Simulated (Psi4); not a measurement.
# C5H8OS (tetrahydrothiopyran-4-one): wB97X/6-31G(d) (spherical functions)

Aim: the vertical ionisation energy of C5H8OS (tetrahydrothiopyran-4-one) at wB97X/6-31G* (spherical functions), from 2 runs. 

Program for the calculation: Psi4 1.11.

2 further runs of the same task are left out: 1 that didn't finish, 1 set aside as unsound or not needed. Runs told in other sessions of the task aren't counted.

### Step 1. The system as given

The species is C5H8OS (15 atoms), meant as a singlet with charge 0. As SMILES, `O=C1CCSCC1`. The shape is that of a PBE0-D4/def2-TZVP optimisation. This is one conformer, not always the lowest.

Bond lengths: O1–C2 1.206 Å, C2–C3 1.511 Å, C3–C4 1.526 Å, C4–S5 1.801 Å, S5–C6 1.801 Å, C2–C7 1.511 Å, C6–C7 1.526 Å, C3–H8 1.096 Å, C3–H9 1.092 Å, C4–H10 1.091 Å, C4–H11 1.094 Å, C6–H12 1.091 Å, C6–H13 1.094 Å, C7–H14 1.096 Å, C7–H15 1.092 Å. Some angles: O1–C2–C3 121.6°, O1–C2–C7 121.6°, C3–C2–C7 116.7°, C2–C3–C4 112.8°, C3–C4–S5 112.7°, C4–S5–C6 97.2°, S5–C6–C7 112.7°, C2–C7–C6 112.8°, C2–C3–H8 108.0°, C2–C3–H9 107.7°.

### Step 2. Energy and forces at wB97X/6-31G(d) (spherical functions)

Contents of c5h8os.xyz:

```xyz
15
C5H8OS
O     -0.037620    -1.744930    -1.667910
C      0.003830    -1.073350    -0.667010
C     -1.249860    -0.699290     0.088550
C     -1.372560     0.803280     0.322580
S      0.019010     1.480310     1.243270
C      1.318290     0.938540     0.120390
C      1.312530    -0.570500    -0.103980
H     -1.223830    -1.206190     1.059550
H     -2.104610    -1.075940    -0.477540
H     -2.264810     1.026220     0.910330
H     -1.467860     1.333790    -0.629470
H      2.261460     1.253730     0.570230
H      1.217240     1.468760    -0.831230
H      1.482190    -1.070170     0.856220
H      2.106600    -0.864270    -0.793960
```

Contents of c5h8os_ase.py:

```python
import numpy as np
from ase.calculators.psi4 import Psi4
from ase.io import read

atoms = read('c5h8os.xyz')
calc = Psi4(atoms=atoms, method='wb97x', basis='6-31G*', memory='2200MB', num_threads=1, charge=0, multiplicity=1, label='c5h8os')
calc.psi4.set_options({'puream': True, 'e_convergence': 1e-09, 'd_convergence': 1e-08, 'scf_type': 'pk', 'dft_radial_points': 99, 'dft_spherical_points': 590})
atoms.calc = calc

forces = atoms.get_forces()
print(f'energy: {atoms.get_potential_energy():.6f} eV')
print('forces / eV A^-1')
print(np.round(forces, 5))
```

On the command line:

```bash
$ python c5h8os_ase.py
```

c5h8os.dat:

```text
[...]
  Running in c1 symmetry.
[...]
  Nuclear repulsion =  373.607238409784600
[...]
  Multiplicity = 1
[...]
  Nalpha       = 31
  Nbeta        = 31
[...]
    Number of basis functions: 118
[...]
   @RKS iter   1:  -668.48755435004728   -4.10105e-01   5.19747e-03 ADIIS/DIIS
[...]
   @RKS iter  12:  -668.67322383183784   -6.25278e-12   5.83203e-09 DIIS
[...]
    Orbital Energies [Eh]
    ---------------------
    Doubly Occupied:
       1A    -88.837200     2A    -19.207579     3A    -10.359553
       4A    -10.305080     5A    -10.305046     6A    -10.277558
       7A    -10.277506     8A     -8.027143     9A     -5.990430
      10A     -5.986307    11A     -5.978732    12A     -1.174564
      13A     -0.984946    14A     -0.910045    15A     -0.871742
      16A     -0.772005    17A     -0.730010    18A     -0.654971
      19A     -0.592649    20A     -0.586348    21A     -0.572549
      22A     -0.546694    23A     -0.542779    24A     -0.520578
      25A     -0.506694    26A     -0.482169    27A     -0.456156
      28A     -0.444687    29A     -0.412537    30A     -0.347149
      31A     -0.329380
[...]
  @RKS Final Energy:  -668.67322383183784
   => Energetics <=
    Nuclear Repulsion Energy =            373.6072384097845998
    One-Electron Energy =               -1657.4652532121976947
    Two-Electron Energy =                 661.5981618189588289
    DFT Exchange-Correlation Energy =     -46.4133708483836571
    Empirical Dispersion Energy =           0.0000000000000000
    VV10 Nonlocal Energy =                  0.0000000000000000
    Total Energy =                       -668.6732238318378450
[...]
 Multipole Moments:
 ------------------------------------------------------------------------------------
     Multipole            Electronic (a.u.)      Nuclear  (a.u.)        Total (a.u.)
 ------------------------------------------------------------------------------------
 L = 1.  Multiply by 2.5417464519 to convert [e a0] to [Debye]
 Dipole X            :          0.0159410           -0.0040343            0.0119067
 Dipole Y            :          0.2901629           -0.0062044            0.2839585
 Dipole Z            :          0.4064481           -0.0579655            0.3484826
 Magnitude           :                                                    0.4496824
[...]
  -Total Gradient:
     Atom            X                  Y                   Z
    ------   -----------------  -----------------  -----------------
       1        0.000376933830     0.007159486028     0.009801646223
       2       -0.000070605511    -0.003685375360    -0.003344142353
       3        0.002813230398     0.001646243550    -0.001861793448
       4        0.001709813941    -0.002064887209     0.000088592801
       5       -0.000225573939    -0.003238933625    -0.005166686090
       6       -0.001467090718    -0.002219053251     0.000326357857
       7       -0.003201886672     0.001334858044    -0.001400905915
       8        0.000521251260     0.000900726179    -0.001576921461
       9        0.001235309549     0.000542064986     0.000760205211
      10        0.001883757866    -0.000048580351    -0.000356860160
      11        0.000589849062    -0.000639486217     0.001654259320
      12       -0.001899131169    -0.000239027328    -0.000071719621
[...]
```

The script printed:

```text
energy: -18195.525218 eV
forces / eV A^-1
[[-0.01938 -0.36816 -0.50402]
 [ 0.00363  0.18951  0.17196]
 [-0.14466 -0.08465  0.09574]
 [-0.08792  0.10618 -0.00456]
 [ 0.0116   0.16655  0.26568]
 [ 0.07544  0.11411 -0.01678]
 [ 0.16465 -0.06864  0.07204]
 [-0.0268  -0.04632  0.08109]
 [-0.06352 -0.02787 -0.03909]
 [-0.09687  0.0025   0.01835]
 [-0.03033  0.03288 -0.08507]
 [ 0.09766  0.01229  0.00369]
 [ 0.01385  0.03506 -0.08835]
 [ 0.04318 -0.04297  0.07619]
 [ 0.05943 -0.02172 -0.04832]]
```

Run time: 2.5 min. Hardware: 1 thread of Intel Xeon Platinum 8259CL at 2.50GHz (Skylake/Cascade Lake), shared host; peak memory 0.94 GiB.

### Step 3. The doublet cation: a single-point energy at U-wB97X/6-31G(d) (spherical functions)

Contents of c5h8os.json:

```json
{
 "schema_name": "qcschema_input",
 "schema_version": 1,
 "molecule": {
  "schema_name": "qcschema_molecule",
  "schema_version": 2,
  "symbols": ["O", "C", "C", "C", "S", "C", "C", "H", "H", "H", "H", "H", "H", "H", "H"],
  "geometry": [-0.0710915, -3.29743981, -3.1518931, 0.00723765, -2.02833754, -1.26046622, -2.36189309, -1.32146658, 0.16733525, -2.59376249, 1.5179792, 0.60958785, 0.03592369, 2.79738048, 2.3494398, 2.49120705, 1.77358356, 0.22750413, 2.48032223, -1.07808875, -0.19649372, -2.31270352, -2.27936875, 2.00225932, -3.9771365, -2.03323193, -0.90241981, -4.27987062, 1.93927474, 1.72027438, -2.77385339, 2.52049781, -1.1895259, 4.27354004, 2.36920633, 1.07757853, 2.30025023, 2.77555414, -1.57079705, 2.80093316, -2.02232821, 1.6180213, 3.98089705, -1.6332336, -1.50036695],
  "molecular_charge": 1,
  "molecular_multiplicity": 2,
  "fix_symmetry": "c1"
 },
 "driver": "energy",
 "model": {
  "method": "wb97x",
  "basis": "6-31G*"
 },
 "keywords": {
  "reference": "uks",
  "puream": true,
  "e_convergence": 1e-09,
  "d_convergence": 1e-08,
  "scf_type": "pk",
  "dft_radial_points": 99,
  "dft_spherical_points": 590,
  "maxiter": 100
 }
}
```

On the command line:

```bash
$ psi4 --qcschema c5h8os.json -n 1 --memory 2200MB
```

stdout:

```text
[...]
  Running in c1 symmetry.
[...]
  Nuclear repulsion =  373.607238618683539
[...]
  Multiplicity = 2
[...]
  Nalpha       = 31
  Nbeta        = 30
[...]
    Number of basis functions: 118
[...]
   @UKS iter   1:  -668.14651344284982   -6.90638e-02   5.32739e-03 DIIS/ADIIS
[...]
   @UKS iter  17:  -668.34665306097270   -4.43379e-12   6.53236e-09 DIIS
[...]
   @S^2 Observed:                7.546097545E-01
[...]
    Orbital Energies [Eh]
    ---------------------
    Alpha Occupied:
       1A    -89.164254     2A    -19.372114     3A    -10.526845
       4A    -10.521518     5A    -10.521482     6A    -10.463312
       7A    -10.463258     8A     -8.349500     9A     -6.315353
      10A     -6.308193    11A     -6.304053    12A     -1.337602
      13A     -1.232029    14A     -1.115239    15A     -1.091616
      16A     -0.971377    17A     -0.953511    18A     -0.850219
      19A     -0.793574    20A     -0.792672    21A     -0.765866
      22A     -0.756213    23A     -0.741870    24A     -0.720276
      25A     -0.696693    26A     -0.677701    27A     -0.651649
      28A     -0.646264    29A     -0.639136    30A     -0.614935
      31A     -0.513520
[...]
  @UKS Final Energy:  -668.34665306097270
   => Energetics <=
    Nuclear Repulsion Energy =            373.6072386186835388
    One-Electron Energy =               -1643.9251710524349619
    Two-Electron Energy =                 648.2228522765249181
    DFT Exchange-Correlation Energy =     -46.2515729037462648
    Empirical Dispersion Energy =           0.0000000000000000
    VV10 Nonlocal Energy =                  0.0000000000000000
    Total Energy =                       -668.3466530609726988
  UHF NO Occupations:
  HONO-2 :   29  A 1.9996380
  HONO-1 :   30  A 1.9986164
[...]
 Multipole Moments:
 ------------------------------------------------------------------------------------
     Multipole            Electronic (a.u.)      Nuclear  (a.u.)        Total (a.u.)
 ------------------------------------------------------------------------------------
 L = 1.  Multiply by 2.5417464519 to convert [e a0] to [Debye]
 Dipole X            :          0.0175953           -0.0040343            0.0135611
 Dipole Y            :          1.7279075           -0.0062044            1.7217030
 Dipole Z            :          1.3902095           -0.0579655            1.3322440
 Magnitude           :                                                    2.1769978
[...]
```

The result, in JSON:

```text
{
 "driver": "energy",
 "model": {
  "method": "wb97x",
  "basis": "6-31G*"
 },
 "success": true,
 "return_result": -668.3466530609727,
 "properties": {
  "calcinfo_nbasis": 118,
  "calcinfo_nmo": 118,
  "calcinfo_nalpha": 31,
  "calcinfo_nbeta": 30,
  "calcinfo_natom": 15,
  "nuclear_repulsion_energy": 373.60723861868354,
  "return_energy": -668.3466530609727,
  "scf_one_electron_energy": -1643.925171052435,
  "scf_two_electron_energy": 648.2228522765249,
  "scf_xc_energy": -46.251572903746265,
  "scf_dipole_moment": [0.013561050806407016, 1.721703049840222, 1.3322439671541992],
  "scf_total_energy": -668.3466530609727,
  "scf_iterations": 17
 }
}
```

Run time: 2.8 min. Hardware: 1 thread of Intel Xeon Platinum 8259CL at 2.50GHz (Skylake/Cascade Lake), shared host; peak memory 0.93 GiB.

### Step 4. What came out

Level: wB97X/6-31G* (spherical functions).

| quantity | value |
| --- | --- |
| singlet C5H8OS: total energy | -668.67322 Eh |
| singlet C5H8OS: dipole moment | 1.14 D |
| singlet C5H8OS: HOMO energy | -8.96 eV |
| singlet C5H8OS: LUMO energy | 2.03 eV |
| singlet C5H8OS: HOMO–LUMO gap | 10.99 eV |
| singlet C5H8OS: largest force on an atom | 0.624 eV/Å |
| doublet cation: total energy | -668.34665 Eh |
| doublet cation: HOMO energy (highest over α and β) | -13.96 eV |
| doublet cation: LUMO energy (lowest over α and β) | -8.78 eV |
| doublet cation: ⟨S²⟩ | 0.755 |
| vertical ionisation energy (to the doublet cation) | 8.886 eV |

**Reading.** Removing an electron at fixed nuclei costs 8.89 eV (857 kJ/mol). The largest force (singlet C5H8OS) is 0.62 eV/Å: the shape isn't a stationary point for this species at this level. −ε(HOMO) before ionisation, 8.96 eV, is 0.08 eV above this ionisation energy.
